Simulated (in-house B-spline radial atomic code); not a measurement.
**Es²⁺: excited configurations**

Wanted: excitation energies of Es²⁺ as differences of total energies (ΔSCF).

Method: scalar-relativistic (spin-free one-electron X2C) PW91, spin-polarised, spherical fractional occupations, Fermi nucleus, basis-set limit. Code: in-house B-spline radial atomic code version 1.

## Step 1: The system

```
element       : einsteinium (Z = 99)
charge        : +2
electrons     : 97
configuration : [Rn] 5f11
Hamiltonian   : scalar-relativistic (X2C)
nucleus       : Fermi, rms radius 5.850 fm
```

The outer shells:

[Rn] 5f11
```
[Rn] core
5f [↑↓][↑↓][↑↓][↑↓][↑ ][↑ ][↑ ]
```

Where spins are not typed, each open shell is filled with up spins first.

Input settings:

```ini
Z = 99
electrons = 97.0
configuration = [Rn] 5f11
hamiltonian = x2c
method = pw91,pw91
spin_polarised = True
nucleus = fermi
rms_radius = 5.850476623640732
mass_number = 252
atomic_mass = 252.082979173
speed_of_light = 137.035999084
```

The reference is known from an earlier run: -33843.892679 hartree in all. Up to eight levels, counted from the top:

```csv
orbital,occupation,energy (eV),<r> (bohr)
5d up,5,-146.12,0.7594
5d down,5,-144.34,0.7587
6s up,1,-72.792,1.278
6s down,1,-71.249,1.284
6p up,3,-39.946,1.606
6p down,3,-38.844,1.620
5f up,7,-19.707,1.138
5f down,4,-18.026,1.158
```

## Step 2: [Xe] 4f14 5d10 5f11 6s2 6p5 7s1

The settings differ from step 1 so:

```diff
@@ -2,3 +2,3 @@
 electrons = 97.0
-configuration = [Rn] 5f11
+configuration = [Xe] 4f14 5d10 5f11 6s2 6p5 7s1
 hamiltonian = x2c
```

The program writes no log. Results of the run, from its result record (rounded, main fields):

```text
{
  "status": "converged",
  "iterations": 10,
  "energy [hartree]": {"total": -33843.0203432, "kinetic": 43325.6870287, "nuclear": -89087.3294834, "coulomb": 12480.7999374, "xc": -562.177825912},
  "orbitals [hartree, bohr; first row names the columns]": [
    ["name", "occ", "eps", "<r>"],
    ["1s up", 1.0, -5083.4388, 0.011209],
    ["1s down", 1.0, -5083.4363, 0.011209],
    ["2s up", 1.0, -978.23225, 0.050031],
    ["2s down", 1.0, -978.23052, 0.050031],
    ["2p up", 3.0, -798.62644, 0.047746],
    ["2p down", 3.0, -798.62424, 0.047746],
    ["3s up", 1.0, -253.21029, 0.13144],
    ["3s down", 1.0, -253.19423, 0.13144],
    ["3p up", 3.0, -203.96619, 0.13674],
    ["3p down", 3.0, -203.94927, 0.13673],
    ["3d up", 5.0, -162.38064, 0.1261],
    ["3d down", 5.0, -162.3669, 0.1261],
    ["4s up", 1.0, -67.666126, 0.28395],
    ["4s down", 1.0, -67.654742, 0.28396],
    ["4p up", 3.0, -51.51707, 0.30747],
    ["4p down", 3.0, -51.507069, 0.30747],
    ["4d up", 5.0, -35.878436, 0.3198],
    ["4d down", 5.0, -35.867404, 0.31977],
    ["5s up", 1.0, -16.003865, 0.57909],
    ["5s down", 1.0, -15.955388, 0.57852],
    ["5p up", 3.0, -10.811776, 0.65263],
    ["5p down", 3.0, -10.751854, 0.6518],
    ["4f up", 7.0, -20.495438, 0.31039],
    ["4f down", 7.0, -20.479184, 0.31035],
    ["5d up", 5.0, -5.5389849, 0.75977],
    ["5d down", 5.0, -5.4675832, 0.75844],
    ["5f up", 7.0, -0.89138874, 1.1203],
    ["5f down", 4.0, -0.81046728, 1.1249],
    ["6s up", 1.0, -2.8465304, 1.273],
    ["6s down", 1.0, -2.7622803, 1.2752],
    ["6p up", 3.0, -1.6232692, 1.5847],
    ["6p down", 2.0, -1.5468601, 1.5926],
    ["7s up", 1.0, -0.65433515, 3.1355]
  ],
  "sum_r [bohr^k]": {"-1": 956.657, "1": 51.33536, "2": 59.8135},
  "energy_minus_base [hartree]": 0.872336206
}
```

It took 0.28 s on 1 thread, shared host.

energy_minus_base is the energy less that of the reference run.

## Step 3: Run with [Xe] 4f14 5d9 5f11 6s2 6p6 7f1

The settings differ from step 2 so:

```diff
@@ -2,3 +2,3 @@
 electrons = 97.0
-configuration = [Xe] 4f14 5d10 5f11 6s2 6p5 7s1
+configuration = [Xe] 4f14 5d9 5f11 6s2 6p6 7f1
 hamiltonian = x2c
```

Main fields:

```text
{
  "status": "converged",
  "iterations": 11,
  "energy [hartree]": {"total": -33838.4761326, "kinetic": 43321.5160145, "nuclear": -89040.152487, "coulomb": 12441.7799169, "xc": -561.619576941},
  "orbitals [hartree, bohr; first row names the columns]": [
    ["name", "occ", "eps", "<r>"],
    ["1s up", 1.0, -5083.9183, 0.011209],
    ["1s down", 1.0, -5083.9182, 0.011209],
    ["2s up", 1.0, -978.72495, 0.050031],
    ["2s down", 1.0, -978.71471, 0.050031],
    ["2p up", 3.0, -799.11884, 0.047746],
    ["2p down", 3.0, -799.10982, 0.047745],
    ["3s up", 1.0, -253.66716, 0.13144],
    ["3s down", 1.0, -253.64624, 0.13143],
    ["3p up", 3.0, -204.42244, 0.13673],
    ["3p down", 3.0, -204.40035, 0.13673],
    ["3d up", 5.0, -162.84244, 0.1261],
    ["3d down", 5.0, -162.82106, 0.12609],
    ["4s up", 1.0, -68.111475, 0.28392],
    ["4s down", 1.0, -68.09226, 0.28394],
    ["4p up", 3.0, -51.960349, 0.30744],
    ["4p down", 3.0, -51.943576, 0.30743],
    ["4d up", 5.0, -36.32173, 0.31974],
    ["4d down", 5.0, -36.3027, 0.31969],
    ["5s up", 1.0, -16.42369, 0.57835],
    ["5s down", 1.0, -16.340603, 0.57757],
    ["5p up", 3.0, -11.216607, 0.65091],
    ["5p down", 3.0, -11.117567, 0.65018],
    ["4f up", 7.0, -20.937, 0.31031],
    ["4f down", 7.0, -20.911715, 0.31021],
    ["5d up", 5.0, -5.9165628, 0.75489],
    ["5d down", 4.0, -5.8096224, 0.75496],
    ["5f up", 7.0, -1.1947819, 1.0696],
    ["5f down", 4.0, -1.1044935, 1.089],
    ["6s up", 1.0, -3.1017721, 1.2578],
    ["6s down", 1.0, -3.0335627, 1.2655],
    ["6p up", 3.0, -1.8404031, 1.5538],
    ["6p down", 3.0, -1.7941032, 1.5678],
    ["7f up", 1.0, -0.1639125, 9.8907]
  ],
  "sum_r [bohr^k]": {"-1": 956.1798, "1": 58.18208, "2": 159.9041},
  "energy_minus_base [hartree]": 5.41654686
}
```

Run time: 0.29 s. Hardware: 1 thread, shared host.

## Step 4: Run with [Rn] 5f10 7f1

The settings differ from step 3 so:

```diff
@@ -2,3 +2,3 @@
 electrons = 97.0
-configuration = [Xe] 4f14 5d9 5f11 6s2 6p6 7f1
+configuration = [Rn] 5f10 7f1
 hamiltonian = x2c
```

Main fields:

```text
{
  "status": "converged",
  "iterations": 11,
  "energy [hartree]": {"total": -33843.1686034, "kinetic": 43326.3728709, "nuclear": -89060.602268, "coulomb": 12452.9377824, "xc": -561.876988672},
  "orbitals [hartree, bohr; first row names the columns]": [
    ["name", "occ", "eps", "<r>"],
    ["1s up", 1.0, -5083.7077, 0.011209],
    ["1s down", 1.0, -5083.7078, 0.011209],
    ["2s up", 1.0, -978.51975, 0.050032],
    ["2s down", 1.0, -978.51903, 0.050031],
    ["2p up", 3.0, -798.91257, 0.047747],
    ["2p down", 3.0, -798.91187, 0.047746],
    ["3s up", 1.0, -253.51741, 0.13144],
    ["3s down", 1.0, -253.49652, 0.13144],
    ["3p up", 3.0, -204.27339, 0.13674],
    ["3p down", 3.0, -204.25142, 0.13673],
    ["3d up", 5.0, -162.68695, 0.12611],
    ["3d down", 5.0, -162.66939, 0.1261],
    ["4s up", 1.0, -67.970438, 0.28394],
    ["4s down", 1.0, -67.957227, 0.28396],
    ["4p up", 3.0, -51.820567, 0.30747],
    ["4p down", 3.0, -51.809458, 0.30747],
    ["4d up", 5.0, -36.182103, 0.31979],
    ["4d down", 5.0, -36.169779, 0.31976],
    ["5s up", 1.0, -16.311199, 0.57898],
    ["5s down", 1.0, -16.248748, 0.57819],
    ["5p up", 3.0, -11.116814, 0.65216],
    ["5p down", 3.0, -11.038069, 0.65115],
    ["4f up", 7.0, -20.801842, 0.31038],
    ["4f down", 7.0, -20.782078, 0.31033],
    ["5d up", 5.0, -5.8355266, 0.75785],
    ["5d down", 5.0, -5.7438188, 0.75694],
    ["6s up", 1.0, -3.0840024, 1.2631],
    ["6s down", 1.0, -3.0059473, 1.2702],
    ["6p up", 3.0, -1.8339907, 1.5602],
    ["6p down", 3.0, -1.7771809, 1.5755],
    ["5f up", 7.0, -1.1521611, 1.0874],
    ["5f down", 3.0, -1.0642114, 1.1035],
    ["7f up", 1.0, -0.16381066, 9.9046]
  ],
  "sum_r [bohr^k]": {"-1": 956.3853, "1": 58.11714, "2": 160.1029},
  "energy_minus_base [hartree]": 0.724076045
}
```

Run time: 0.29 s. Hardware: 1 thread, shared host.

## Step 5: Run with [Xe] 4f14 5d9 5f11 6s2 6p6 6d1

The settings differ from step 4 so:

```diff
@@ -2,3 +2,3 @@
 electrons = 97.0
-configuration = [Rn] 5f10 7f1
+configuration = [Xe] 4f14 5d9 5f11 6s2 6p6 6d1
 hamiltonian = x2c
```

Main fields:

```text
{
  "status": "converged",
  "iterations": 10,
  "energy [hartree]": {"total": -33838.9887254, "kinetic": 43321.9561433, "nuclear": -89066.0478931, "coulomb": 12466.9711961, "xc": -561.868171649},
  "orbitals [hartree, bohr; first row names the columns]": [
    ["name", "occ", "eps", "<r>"],
    ["1s up", 1.0, -5083.6561, 0.011209],
    ["1s down", 1.0, -5083.656, 0.011209],
    ["2s up", 1.0, -978.4623, 0.050031],
    ["2s down", 1.0, -978.45145, 0.050031],
    ["2p up", 3.0, -798.85608, 0.047746],
    ["2p down", 3.0, -798.84656, 0.047745],
    ["3s up", 1.0, -253.40692, 0.13144],
    ["3s down", 1.0, -253.38607, 0.13143],
    ["3p up", 3.0, -204.16225, 0.13673],
    ["3p down", 3.0, -204.14022, 0.13673],
    ["3d up", 5.0, -162.58205, 0.1261],
    ["3d down", 5.0, -162.56048, 0.12609],
    ["4s up", 1.0, -67.851548, 0.28392],
    ["4s down", 1.0, -67.83203, 0.28394],
    ["4p up", 3.0, -51.700379, 0.30744],
    ["4p down", 3.0, -51.683313, 0.30743],
    ["4d up", 5.0, -36.061758, 0.31974],
    ["4d down", 5.0, -36.042364, 0.31969],
    ["5s up", 1.0, -16.16392, 0.57833],
    ["5s down", 1.0, -16.080172, 0.57755],
    ["5p up", 3.0, -10.956265, 0.65084],
    ["5p down", 3.0, -10.856836, 0.65012],
    ["4f up", 7.0, -20.677259, 0.31031],
    ["4f down", 7.0, -20.651704, 0.31021],
    ["5d up", 5.0, -5.6550949, 0.75476],
    ["5d down", 4.0, -5.5478645, 0.75474],
    ["5f up", 7.0, -0.9359173, 1.08],
    ["5f down", 4.0, -0.84169876, 1.0965],
    ["6s up", 1.0, -2.8416328, 1.2618],
    ["6s down", 1.0, -2.7666111, 1.2671],
    ["6p up", 3.0, -1.5930633, 1.5721],
    ["6p down", 3.0, -1.5331156, 1.5818],
    ["6d up", 1.0, -0.55301401, 2.5128]
  ],
  "sum_r [bohr^k]": {"-1": 956.4413, "1": 51.00711, "2": 56.81162},
  "energy_minus_base [hartree]": 4.90395404
}
```

Wall time 0.31 s (1 thread, shared host).

Radial density 4πr²n(r) and radial functions P(r) = rR(r):

```csv
r (bohr),4πr²n,5d down,5f down,6d up
0.00156,83.46,0.0002,0.0000,0.0000
0.00246,116.8,0.0005,0.0000,0.0001
0.00388,147.7,0.0016,0.0000,0.0004
0.00611,160.6,0.0050,0.0000,0.0013
0.00962,145.2,0.0155,0.0002,0.0041
0.0152,126.9,0.0457,0.0010,0.0120
0.0239,159.5,0.1221,0.0047,0.0321
0.0376,199.5,0.2809,0.0200,0.0737
0.0593,160.0,0.4965,0.0738,0.1300
0.0934,185.8,0.5089,0.2160,0.1317
0.147,151.2,-0.0691,0.4483,-0.0221
0.232,138.6,-0.7619,0.5275,-0.1974
0.365,91.01,-0.1236,0.0547,-0.0065
0.575,49.71,1.1993,-0.7513,0.3015
0.906,30.05,1.0804,-1.0233,0.0155
1.43,13.17,0.3001,-0.6719,-0.5380
2.25,2.948,0.0255,-0.2694,-0.6823
3.54,0.2681,0.0004,-0.0646,-0.4131
5.58,0.01390,0.0000,-0.0063,-0.1159
8.79,7.570e-05,0.0000,-0.0002,-0.0087
```

Clear maxima of the radial density (full grid of the record): 0.0061, 0.038, 0.12, 0.23 bohr.

## Step 6: Configuration 1s2 2s2 2p6 3s2 3p6 3d10 4s2 4p6 4d10 4f14 5s2 5p6 5d10 5f3,7 6s2 6p6 7s1,0

In configurations, two counts after a shell (as in p1,2) give the electrons with spin up and with spin down.

The settings differ from step 5 so:

```diff
@@ -2,3 +2,3 @@
 electrons = 97.0
-configuration = [Xe] 4f14 5d9 5f11 6s2 6p6 6d1
+configuration = 1s2 2s2 2p6 3s2 3p6 3d10 4s2 4p6 4d10 4f14 5s2 5p6 5d10 5f3,7 6s2 6p6 7s1,0
 hamiltonian = x2c
```

Main fields:

```text
{
  "status": "converged",
  "iterations": 10,
  "energy [hartree]": {"total": -33843.7345463, "kinetic": 43327.2916253, "nuclear": -89081.0206164, "coulomb": 12472.0141428, "xc": -562.019698034},
  "orbitals [hartree, bohr; first row names the columns]": [
    ["name", "occ", "eps", "<r>"],
    ["1s up", 1.0, -5083.5061, 0.011209],
    ["1s down", 1.0, -5083.5054, 0.011209],
    ["2s up", 1.0, -978.31979, 0.050031],
    ["2s down", 1.0, -978.32023, 0.050032],
    ["2p up", 3.0, -798.71261, 0.047747],
    ["2p down", 3.0, -798.71311, 0.047747],
    ["3s up", 1.0, -253.29886, 0.13144],
    ["3s down", 1.0, -253.31953, 0.13144],
    ["3p up", 3.0, -204.05378, 0.13673],
    ["3p down", 3.0, -204.07554, 0.13674],
    ["3d up", 5.0, -162.47173, 0.1261],
    ["3d down", 5.0, -162.48909, 0.12611],
    ["4s up", 1.0, -67.759681, 0.28396],
    ["4s down", 1.0, -67.772564, 0.28394],
    ["4p up", 3.0, -51.611944, 0.30747],
    ["4p down", 3.0, -51.622693, 0.30747],
    ["4d up", 5.0, -35.972326, 0.31977],
    ["4d down", 5.0, -35.984251, 0.31979],
    ["4f up", 7.0, -20.584749, 0.31033],
    ["4f down", 7.0, -20.604123, 0.31038],
    ["5s up", 1.0, -16.051727, 0.57819],
    ["5s down", 1.0, -16.113602, 0.57898],
    ["5p up", 3.0, -10.84105, 0.65116],
    ["5p down", 3.0, -10.919112, 0.65214],
    ["5d up", 5.0, -5.5469253, 0.75696],
    ["5d down", 5.0, -5.6376016, 0.75782],
    ["5f up", 3.0, -0.87027513, 1.1138],
    ["5f down", 7.0, -0.95449391, 1.0904],
    ["6s up", 1.0, -2.8107133, 1.2724],
    ["6s down", 1.0, -2.8856707, 1.2635],
    ["6p up", 3.0, -1.5894755, 1.5899],
    ["6p down", 3.0, -1.6373788, 1.565],
    ["7s up", 1.0, -0.64659868, 3.1624]
  ],
  "sum_r [bohr^k]": {"-1": 956.5933, "1": 51.48688, "2": 60.2321},
  "energy_minus_base [hartree]": 0.158133157
}
```

Run time: 0.27 s. Hardware: 1 thread, shared host.

## Step 7: Run with 1s2 2s2 2p6 3s2 3p6 3d10 4s2 4p6 4d10 4f14 5s2 5p6 5d10 5f4,7 6s2 6p2,3 7d1,0

Input settings:

```ini
Z = 99
electrons = 97.0
configuration = 1s2 2s2 2p6 3s2 3p6 3d10 4s2 4p6 4d10 4f14 5s2 5p6 5d10 5f4,7 6s2 6p2,3 7d1,0
hamiltonian = x2c
method = pw91,pw91
spin_polarised = True
nucleus = fermi
rms_radius = 5.850476623640732
mass_number = 252
atomic_mass = 252.082979173
speed_of_light = 137.035999084
```

Main fields:

```text
{
  "status": "converged",
  "iterations": 11,
  "energy [hartree]": {"total": -33842.5906166, "kinetic": 43324.8692351, "nuclear": -89073.7764376, "coulomb": 12468.3904679, "xc": -562.073881946},
  "orbitals [hartree, bohr; first row names the columns]": [
    ["name", "occ", "eps", "<r>"],
    ["1s up", 1.0, -5083.569, 0.011209],
    ["1s down", 1.0, -5083.5709, 0.011209],
    ["2s up", 1.0, -978.36008, 0.050031],
    ["2s down", 1.0, -978.36138, 0.050031],
    ["2p up", 3.0, -798.75372, 0.047746],
    ["2p down", 3.0, -798.75558, 0.047746],
    ["3s up", 1.0, -253.32237, 0.13144],
    ["3s down", 1.0, -253.3383, 0.13144],
    ["3p up", 3.0, -204.07739, 0.13673],
    ["3p down", 3.0, -204.0942, 0.13674],
    ["3d up", 5.0, -162.49501, 0.1261],
    ["3d down", 5.0, -162.50857, 0.1261],
    ["4s up", 1.0, -67.783128, 0.28396],
    ["4s down", 1.0, -67.794158, 0.28395],
    ["4p up", 3.0, -51.635482, 0.30747],
    ["4p down", 3.0, -51.645084, 0.30747],
    ["4d up", 5.0, -35.995805, 0.31977],
    ["4d down", 5.0, -36.006386, 0.31979],
    ["4f up", 7.0, -20.60744, 0.31035],
    ["4f down", 7.0, -20.623316, 0.31039],
    ["5s up", 1.0, -16.083783, 0.57853],
    ["5s down", 1.0, -16.131813, 0.5791],
    ["5p up", 3.0, -10.880381, 0.65182],
    ["5p down", 3.0, -10.939915, 0.65263],
    ["5d up", 5.0, -5.5964745, 0.75853],
    ["5d down", 5.0, -5.6672072, 0.75978],
    ["5f up", 4.0, -0.94039995, 1.1216],
    ["5f down", 7.0, -1.0178126, 1.1129],
    ["6s up", 1.0, -2.8940401, 1.2755],
    ["6s down", 1.0, -2.9742176, 1.2716],
    ["6p up", 2.0, -1.6784702, 1.5877],
    ["6p down", 3.0, -1.745848, 1.5741],
    ["7d up", 1.0, -0.28991434, 5.9233]
  ],
  "sum_r [bohr^k]": {"-1": 956.5182, "1": 54.01648, "2": 87.45381},
  "energy_minus_base [hartree]": 1.30206281
}
```

Run time: 0.3 s. Hardware: 1 thread, shared host.

## Step 8: The excitation energies

| net move | configuration | 2|M_S|+1 | energy above the reference (eV) | largest <r> (bohr) |
| --- | --- | --- | --- | --- |
| 5f → 7s, spins typed | 1s2 2s2 2p6 3s2 3p6 3d10 4s2 4p6 4d10 4f14 5s2 5p6 5d10 5f3,7 6s2 6p6 7s1,0 | 4 | 4.303 | 3.16 |
| 5f → 7f | [Rn] 5f10 7f1 | 6 | 19.703 | 9.90 |
| 6p → 7s | [Xe] 4f14 5d10 5f11 6s2 6p5 7s1 | 6 | 23.737 | 3.14 |
| 6p → 7d, spins typed | 1s2 2s2 2p6 3s2 3p6 3d10 4s2 4p6 4d10 4f14 5s2 5p6 5d10 5f4,7 6s2 6p2,3 7d1,0 | 4 | 35.431 | 5.92 |
| 5d → 6d | [Xe] 4f14 5d9 5f11 6s2 6p6 6d1 | 6 | 133.44 | 2.51 |
| 5d → 7f | [Xe] 4f14 5d9 5f11 6s2 6p6 7f1 | 6 | 147.39 | 9.89 |

The energies run from 4.303 eV (5f → 7s, spins typed) to 147.39 eV (5d → 7f). 3 of them lie more than 60 % above minus the reference's highest level (18.026 eV), in the range where a state can decay by emitting an electron. The reference has 2|M_S|+1 = 4; 4 of the configurations differ from it in spin. These are spherical averages at the typed spins, not spectroscopic levels.
